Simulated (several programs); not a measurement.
# Many methods on one cell: WS2 (bilayer, stacking AA')

A WS2 bilayer, stacking AA', relaxed with r2SCAN+rVV10 in the unnamed code, was computed with several methods. The sheet's in-plane cell has a = 3.170 Å, b = 3.170 Å (γ = 120.0°), and its outermost atoms lie 9.38 Å apart along the normal. W has 6 S at 2.41 Å; S has 3 W at 2.41 Å. No spin polarisation. The prototype was imposed, so other structures may be more stable.

```cif
data_structure
_symmetry_space_group_name_H-M 'P 1'
_symmetry_Int_Tables_number 1
_cell_length_a 3.1697
_cell_length_b 3.1697
_cell_length_c 43.9001
_cell_angle_alpha 90.000
_cell_angle_beta 90.000
_cell_angle_gamma 120.000
_cell_volume 381.98
loop_
_atom_site_label
_atom_site_type_symbol
_atom_site_fract_x
_atom_site_fract_y
_atom_site_fract_z
_atom_site_occupancy
W1 W 0.33333 0.66667 0.24760 1
S1 S 0.66667 0.33333 0.28321 1
S2 S 0.66667 0.33333 0.21202 1
W2 W 0.66667 0.33333 0.39021 1
S3 S 0.33333 0.66667 0.42580 1
S4 S 0.33333 0.66667 0.35460 1
```
The sheet repeats along a and b alone.

Gaps and times are for a single point on this cell. Times are rough, from shared hosts (Arm Neoverse V2), and each method has its own mesh and cell size. GFN1-xTB (tblite), GFN2-xTB (tblite) treat a cluster of cells at its zone centre, which samples few k points: where these miss a band edge, the gap comes out too large for that reason alone. Gaps from k meshes are read at a limited set of points (mesh, symmetry points, PBE's band edges), so each method's own least gap may be somewhat smaller. xTB and the PM methods were fitted mostly to molecules, and can miss a solid's gap by electronvolts. Times of the plane-wave rungs are withheld (a dash), since they come from other jobs, hosts and meshes; the meshes of hybrids and Hartree-Fock don't converge their gaps to the digits shown. GLLB-SC's gap includes the derivative discontinuity. d marks a direct gap, i an indirect one (no mark: not told apart).

```csv
method,kind,gap (eV),atoms computed,processor time
GFN1-xTB (tblite),tight binding,2.36,cluster,–
GFN2-xTB (tblite),tight binding,1.46,cluster,–
"light PBE (260 eV, its own mesh)",light plane-wave,1.45 i,6,3.6 s
PBE,semilocal,1.46 i,6,–
LDA,semilocal,1.41 i,6,–
r2SCAN,semilocal,1.55 i,6,–
GLLB-SC (GPAW),model potential,2.01,6,–
PBE+SOC,semilocal,1.40 i,6,–
HSE06,hybrid,1.95 i,6,–
PBE0,hybrid,2.61 i,6,–
r2SCANh,hybrid,2.00 i,6,–
```

Against HSE06 (1.95 eV) the nearest gap at the points sampled is that of r2SCANh (+0.04 eV) and the farthest that of PBE0 (+0.66 eV). HSE06 is only a yardstick of convenience, and nearness to it can be luck.

Runs without a result: PM7 (MOPAC) (single point, out of time).

Only the rows marked +SOC include spin-orbit coupling.
